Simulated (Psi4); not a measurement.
# TiH4 (SMILES [H][Ti]([H])([H])[H]): CCSD(T)/pcSseg-1 (density fitting, density fitting for correlation), part 2 of 2

Psi4 1.11. The steps go on from the part before.

## (3) The distorted shape, same level

File job.json:

```json
{
  "schema_name": "qcschema_input",
  "schema_version": 1,
  "molecule": {
    "schema_name": "qcschema_molecule",
    "schema_version": 2,
    "symbols": ["Ti", "H", "H", "H", "H"],
    "geometry": [1.07889378, 1.86438868, 0.77601225, 1.09962407, 1.83300033, 4.04735494, 4.15716315, 1.88451426, -0.33163182, -0.47869408, 4.54162037, -0.2772455, -1.54133622, -2.66440045, -1.10928813],
    "molecular_charge": 0,
    "molecular_multiplicity": 1,
    "fix_symmetry": "c1"
  },
  "driver": "energy",
  "model": {
    "method": "ccsd(t)",
    "basis": "pcSseg-1"
  },
  "keywords": {
    "reference": "rhf",
    "scf_type": "df",
    "freeze_core": true,
    "cc_type": "df"
  }
}
```

Started as:

```console
$ psi4 --qcschema job.json -n 1 --memory 1600MB
```

stdout:

```text
Psi4 1.11 release

    For method 'CCSD(T)', SCF Algorithm Type (re)set to DISK_DF.

   => Loading Basis Set <=

    Name: PCSSEG-1
    Role: ORBITAL
    Keyword: BASIS

         ---------------------------------------------------------
                                   SCF
                              RHF Reference
                        1 Threads,   1525 MiB Core
         ---------------------------------------------------------

  ==> Geometry <==

    Molecular point group: c1
    Full point group: C1

    Geometry (in Bohr), charge = 0, multiplicity = 1:

       Center              X                  Y                   Z               Mass
    ------------   -----------------  -----------------  -----------------  -----------------
         TI           0.020917195847     0.036118203383     0.015023743690    47.947941980000
         H            0.041647485847     0.004729853383     3.286366433690     1.007825032230
         H            3.099186565847     0.056243783383    -1.092620326310     1.007825032230
         H           -1.536670664153     2.713349893383    -1.038234006310     1.007825032230
         H           -2.599312804153    -4.492670926617    -1.870276636310     1.007825032230

  Running in c1 symmetry.

  Rotational constants: A =      2.09315  B =      1.22754  C =      1.22710 [cm^-1]
  Rotational constants: A =  62751.18753  B =  36800.60110  C =  36787.39906 [MHz]
  Nuclear repulsion =   25.100421464538751

  Charge       = 0
  Multiplicity = 1
  Electrons    = 26
  Nalpha       = 13
  Nbeta        = 13

  ==> Algorithm <==

  SCF Algorithm Type is DISK_DF.
  DIIS enabled.
  MOM disabled.
  Fractional occupation disabled.
  Guess Type is SAD.
  Energy threshold   = 1.00e-08
  Density threshold  = 1.00e-08
  Integral threshold = 1.00e-12

  ==> Primary Basis <==

  Basis Set: PCSSEG-1
    Blend: PCSSEG-1
    Number of shells: 27
    Number of basis functions: 65
    Number of Cartesian functions: 71
    Spherical Harmonics?: true
    Max angular momentum: 3

   => Loading Basis Set <=

    Name: (PCSSEG-1 AUX)
    Role: JKFIT
    Keyword: DF_BASIS_SCF

  ==> Integral Setup <==

  ==> DiskDFJK: Density-Fitted J/K Matrices <==

    J tasked:                  Yes
    K tasked:                  Yes
    wK tasked:                  No
    Integrals threads:           1
    Memory [MiB]:             1144
    Algorithm:                Core
    Integral Cache:           SAVE
    Schwarz Cutoff:          1E-12
    Fitting Condition:       1E-10

   => Auxiliary Basis Set <=

  Basis Set: (PCSSEG-1 AUX)
    Blend: DEF2-UNIVERSAL-JKFIT
    Number of shells: 82
    Number of basis functions: 336
    Number of Cartesian functions: 457
    Spherical Harmonics?: true
    Max angular momentum: 6

  Minimum eigenvalue in the overlap matrix is 3.5082747104E-02.
  Reciprocal condition number of the overlap matrix is 9.2703255244E-03.
    Using symmetric orthogonalization.

  ==> Pre-Iterations <==

  SCF Guess: Superposition of Atomic Densities via on-the-fly atomic UHF (no occupation information).

   -------------------------
    Irrep   Nso     Nmo
   -------------------------
     A         65      65
   -------------------------
    Total      65      65
   -------------------------

  ==> Iterations <==

                           Total Energy        Delta E     RMS |[F,P]|

   @DF-RHF iter SAD:  -849.42803765875328   -8.49428e+02   0.00000e+00
   @DF-RHF iter   1:  -850.12718104697092   -6.99143e-01   8.12383e-03 DIIS/ADIIS
   @DF-RHF iter   2:  -849.47964835431935    6.47533e-01   2.16496e-02 DIIS/ADIIS
   @DF-RHF iter   3:  -850.36084722361943   -8.81199e-01   1.70299e-03 DIIS/ADIIS
   @DF-RHF iter   4:  -850.36807389294142   -7.22667e-03   4.85871e-04 DIIS/ADIIS
   @DF-RHF iter   5:  -850.36956557088297   -1.49168e-03   1.87562e-04 DIIS/ADIIS
   @DF-RHF iter   6:  -850.37011330240944   -5.47732e-04   1.11205e-04 DIIS/ADIIS
   @DF-RHF iter   7:  -850.37033769424693   -2.24392e-04   4.53113e-05 DIIS
   @DF-RHF iter   8:  -850.37039060737754   -5.29131e-05   1.68170e-05 DIIS
   @DF-RHF iter   9:  -850.37039691920199   -6.31182e-06   4.91880e-06 DIIS
   @DF-RHF iter  10:  -850.37039725000534   -3.30803e-07   1.36519e-06 DIIS
   @DF-RHF iter  11:  -850.37039727522767   -2.52223e-08   7.72787e-07 DIIS
   @DF-RHF iter  12:  -850.37039728047228   -5.24460e-09   1.61628e-07 DIIS
   @DF-RHF iter  13:  -850.37039728083221   -3.59933e-10   4.37410e-08 DIIS
   @DF-RHF iter  14:  -850.37039728085017   -1.79625e-11   1.03863e-08 DIIS
   @DF-RHF iter  15:  -850.37039728085063   -4.54747e-13   1.33875e-09 DIIS
  Energy and wave function converged.

  ==> Post-Iterations <==

    Orbital Energies [Eh]
    ---------------------

    Doubly Occupied:

       1A   -183.527442     2A    -21.690221     3A    -18.082293
       4A    -18.081328     5A    -18.081324     6A     -3.078745
       7A     -2.003766     8A     -2.003293     9A     -2.003284
      10A     -0.505090    11A     -0.495739    12A     -0.495685
      13A     -0.306378

    Virtual:

      14A     -0.011677    15A     -0.004038    16A     -0.004025
      17A      0.018852    18A      0.018885    19A      0.093272
      20A      0.110084    21A      0.208923    22A      0.209036
      23A      0.243401    24A      0.394132    25A      0.394149
      26A      0.421865    27A      0.421898    28A      0.455284
      29A      0.668700    30A      0.737402    31A      0.791378
      32A      0.791398    33A      1.436862    34A      1.436895
      35A      1.473625    36A      1.777183    37A      1.777266
      38A      1.806492    39A      1.813156    40A      1.813177
      41A      2.045211    42A      2.117139    43A      2.117228
      44A      2.184069    45A      2.221842    46A      2.233096
      47A      2.233102    48A      2.301619    49A      2.301814
      50A      2.377195    51A      2.562910    52A      2.563065
      53A      2.768217    54A      2.787247    55A      2.787292
      56A      2.808536    57A      3.119807    58A      3.120183
      59A      3.182654    60A      9.691664    61A      9.787598
      62A      9.787797    63A     46.254379    64A     46.312670
      65A     46.312798

    Final Occupation by Irrep:
              A
    DOCC [    13 ]
    NA   [    13 ]
    NB   [    13 ]

  @DF-RHF Final Energy:  -850.37039728085063

   => Energetics <=

    Nuclear Repulsion Energy =             25.1004214645387513
    One-Electron Energy =               -1210.2324663986416908
    Two-Electron Energy =                 334.7616476532521688
    Total Energy =                       -850.3703972808507388

Computation Completed

Properties will be evaluated at   0.000000,   0.000000,   0.000000 [a0]

Properties computed using the SCF density matrix

 Multipole Moments:

 ------------------------------------------------------------------------------------
     Multipole            Electronic (a.u.)      Nuclear  (a.u.)        Total (a.u.)
 ------------------------------------------------------------------------------------

 L = 1.  Multiply by 2.5417464519 to convert [e a0] to [Debye]
 Dipole X            :          1.3275673           -0.5349711            0.7925962
 Dipole Y            :          2.2933433           -0.9237469            1.3695964
 Dipole Z            :          0.9542106           -0.3842422            0.5699684
 Magnitude           :                                                    1.6819236

 ------------------------------------------------------------------------------------

	total time  =          1 seconds =       0.02 minutes
  Constructing Basis Sets for FNOCC...

   => Loading Basis Set <=

    Name: (PCSSEG-1 AUX)
    Role: JKFIT
    Keyword: DF_BASIS_SCF

   => Loading Basis Set <=

    Name: (PCSSEG-1 AUX)
    Role: RIFIT
    Keyword: DF_BASIS_CC

        *******************************************************
        *                                                     *
        *                       DF-CCSD                       *
        *                 Density-fitted CCSD                 *
        *                                                     *
        *                                                     *
        *******************************************************

  ==> 3-index integrals <==

 => Primary Basis Set <=

  Basis Set: PCSSEG-1
    Blend: PCSSEG-1
    Number of shells: 27
    Number of basis functions: 65
    Number of Cartesian functions: 71
    Spherical Harmonics?: true
    Max angular momentum: 3

 => Auxiliary Basis Set <=

  Basis Set: (PCSSEG-1 AUX)
    Blend: DEF2-SVP-RI
    Number of shells: 57
    Number of basis functions: 199
    Number of Cartesian functions: 259
    Spherical Harmonics?: true
    Max angular momentum: 5

  DFTensor Memory: Qso construction needs 0.013 GiB; user supplied 1.416 GiB.
    Number of auxiliary functions:         199

  ==> Memory <==

        Total memory available:              1.490 [GiB]
        CCSD memory requirements:            0.019 [GiB]
            3-index integrals:               0.007 [GiB]
            CCSD intermediates:              0.012 [GiB]
        (T) algorithm:                       0.001 [GiB] (low-memory)

  ==> Input parameters <==

        Freeze core orbitals?                 yes
        Use frozen natural orbitals?           no
        r_convergence:                  1.000e-07
        e_convergence:                  1.000e-06
        Number of DIIS vectors:                 8
        Number of frozen core orbitals:         9
        Number of active occupied orbitals:     4
        Number of active virtual orbitals:     52
        Number of frozen virtual orbitals:      0

  Begin singles and doubles coupled cluster iterations

   Iter  DIIS          Energy       d(Energy)          |d(T)|     time
      0   0 1   -0.1530762985   -0.1530762985    0.3048360372        0
      1   1 1   -0.1598732243   -0.0067969258    0.1657553430        1
      2   2 1   -0.1839830919   -0.0241098676    0.1013439403        0
      3   3 1   -0.1896735379   -0.0056904460    0.0837136034        0
      4   4 1   -0.1909517900   -0.0012782521    0.0329110608        0
      5   5 1   -0.1923145074   -0.0013627174    0.0228629156        0
      6   6 1   -0.1932124604   -0.0008979530    0.0124631020        0
      7   7 1   -0.1935781269   -0.0003656664    0.0062093988        0
      8   8 1   -0.1936846865   -0.0001065597    0.0018276821        0
      9   8 2   -0.1937117520   -0.0000270654    0.0011184168        0
     10   8 3   -0.1937210437   -0.0000092917    0.0004991492        0
     11   8 4   -0.1937205371    0.0000005065    0.0002793902        0
     12   8 5   -0.1937250869   -0.0000045498    0.0001419544        0
     13   8 6   -0.1937250499    0.0000000370    0.0000743497        0
     14   8 7   -0.1937267215   -0.0000016716    0.0000391898        0
     15   8 8   -0.1937261746    0.0000005469    0.0000165853        1
     16   8 1   -0.1937261761   -0.0000000015    0.0000083278        0
     17   8 2   -0.1937262613   -0.0000000851    0.0000034141        0
     18   8 3   -0.1937263641   -0.0000001028    0.0000019768        0
     19   8 4   -0.1937263898   -0.0000000258    0.0000009328        0
     20   8 5   -0.1937264110   -0.0000000211    0.0000007023        0
     21   8 6   -0.1937264264   -0.0000000154    0.0000005864        0
     22   8 7   -0.1937264469   -0.0000000206    0.0000004937        0
     23   8 8   -0.1937264411    0.0000000058    0.0000003635        0
     24   8 1   -0.1937264230    0.0000000181    0.0000002400        0
     25   8 2   -0.1937264195    0.0000000034    0.0000001243        0
     26   8 3   -0.1937264173    0.0000000023    0.0000000874        0

  CCSD iterations converged!

        T1 diagnostic:                        0.116381634854
        D1 diagnostic:                        0.324178191492

        OS MP2 correlation energy:           -0.133170112607
        SS MP2 correlation energy:           -0.019906185846
        MP2 correlation energy:              -0.153076298454
      * MP2 total energy:                  -850.523473579304

        OS CCSD correlation energy:          -0.177828068200
        SS CCSD correlation energy:          -0.015898349069
        CCSD correlation energy:             -0.193726417269
      * CCSD total energy:                 -850.564123698120

  Total time for CCSD iterations:       1.61 s (user)
                                        0.29 s (system)
                                           2 s (total)

  Time per iteration:                   0.06 s (user)
                                        0.01 s (system)
                                        0.08 s (total)

	total time  =          2 seconds =       0.03 minutes

        *******************************************************
        *                                                     *
        *                      CCSD(T)                        *
        *                                                     *
        *******************************************************

        Using low-memory algorithm.

        num_threads:                      1
        available memory:        1525.88 mb
        memory requirements:        0.69 mb

        Number of abc combinations: 24804

        Computing (T) correction...

        % complete  total time
              10.0         0 s
              20.0         0 s
              30.0         0 s
              40.0         1 s
              50.0         1 s
              60.0         1 s
              70.0         1 s
              80.0         1 s
              90.0         1 s

        (T) energy                            -0.029352759402

        CCSD(T) correlation energy            -0.223079176671
      * CCSD(T) total energy                -850.593476457522

	total time  =          1 seconds =       0.02 minutes

	total time  =          1 seconds =       0.02 minutes

    Psi4 run time: 0:00:03.52
```

The result, in JSON:

```text
{
 "driver": "energy",
 "model": {
  "method": "ccsd(t)",
  "basis": "pcSseg-1"
 },
 "success": true,
 "return_result": -850.5934764575217,
 "properties": {
  "calcinfo_nbasis": 65,
  "calcinfo_nmo": 65,
  "calcinfo_nalpha": 13,
  "calcinfo_nbeta": 13,
  "calcinfo_natom": 5,
  "nuclear_repulsion_energy": 25.10042146453875,
  "return_energy": -850.5934764575217,
  "scf_one_electron_energy": -1210.2324663986417,
  "scf_two_electron_energy": 334.76164765325217,
  "scf_dipole_moment": [0.7925961670810153, 1.3695963985340818, 0.5699684024066036],
  "scf_total_energy": -850.3703972808506,
  "scf_iterations": 15,
  "mp2_same_spin_correlation_energy": -0.019906185846261748,
  "mp2_opposite_spin_correlation_energy": -0.1331701126072977,
  "mp2_singles_energy": 0.0,
  "mp2_doubles_energy": -0.15307629845355944,
  "mp2_correlation_energy": -0.15307629845355944,
  "mp2_total_energy": -850.5234735793042,
  "ccsd_same_spin_correlation_energy": -0.01589834906922966,
  "ccsd_opposite_spin_correlation_energy": -0.1778280681997123,
  "ccsd_singles_energy": 0.0,
  "ccsd_doubles_energy": -0.19372641726894196,
  "ccsd_correlation_energy": -0.19372641726894196,
  "ccsd_total_energy": -850.5641236981196,
  "ccsd_iterations": 27,
  "ccsd_prt_pr_correlation_energy": -0.2230791766710314,
  "ccsd_prt_pr_total_energy": -850.5934764575217
 }
}
```

Wall time 4.8 s (1 thread of Intel Xeon Platinum 8375C at 2.90GHz (Ice Lake), shared host); peak memory 0.22 GiB.

## (4) Summary of results

This closing draws on all 2 parts.

At CCSD(T)/pcSseg-1 (density fitting, density fitting for correlation), 9 core orbitals frozen:

```
                                                          quantity          value
                                         first shape: total energy  -850.65947 Eh
                  first shape: HOMO energy (Hartree–Fock orbitals)      -12.32 eV
                  first shape: LUMO energy (Hartree–Fock orbitals)        1.07 eV
                first shape: HOMO–LUMO gap (Hartree–Fock orbitals)       13.39 eV
          first shape: correlation energy (9 core orbitals frozen)     -181.1 mEh
                                       first shape: (T) correction     -11.24 mEh
                                        first shape: T1 diagnostic          0.042
                                     distorted shape: total energy  -850.59348 Eh
              distorted shape: HOMO energy (Hartree–Fock orbitals)       -8.34 eV
              distorted shape: LUMO energy (Hartree–Fock orbitals)       -0.32 eV
            distorted shape: HOMO–LUMO gap (Hartree–Fock orbitals)        8.02 eV
      distorted shape: correlation energy (9 core orbitals frozen)     -223.1 mEh
                                   distorted shape: (T) correction     -29.35 mEh
                                    distorted shape: T1 diagnostic          0.116
energy change with the Ti1–H5 bond stretched from 1.731 to 2.943 Å       1.796 eV
```

**Reading.** One bond (distorted shape) is far stretched, which a spin-restricted single reference describes badly; perturbation theory on it can break down and give far too much correlation. With the Ti1–H5 bond stretched from 1.731 to 2.943 Å the energy rises by 1.80 eV (173 kJ/mol). The first shape isn't relaxed at this level, so the change isn't measured from a minimum. A restricted reference can't describe the breaking bond well at this length. The triples (first shape) make up 6.2 % of the correlation energy. The T1 diagnostic (distorted shape) of 0.116 is above the customary mark for such species, so a single reference may not serve. The triples (distorted shape) make up 13.2 % of the correlation energy.
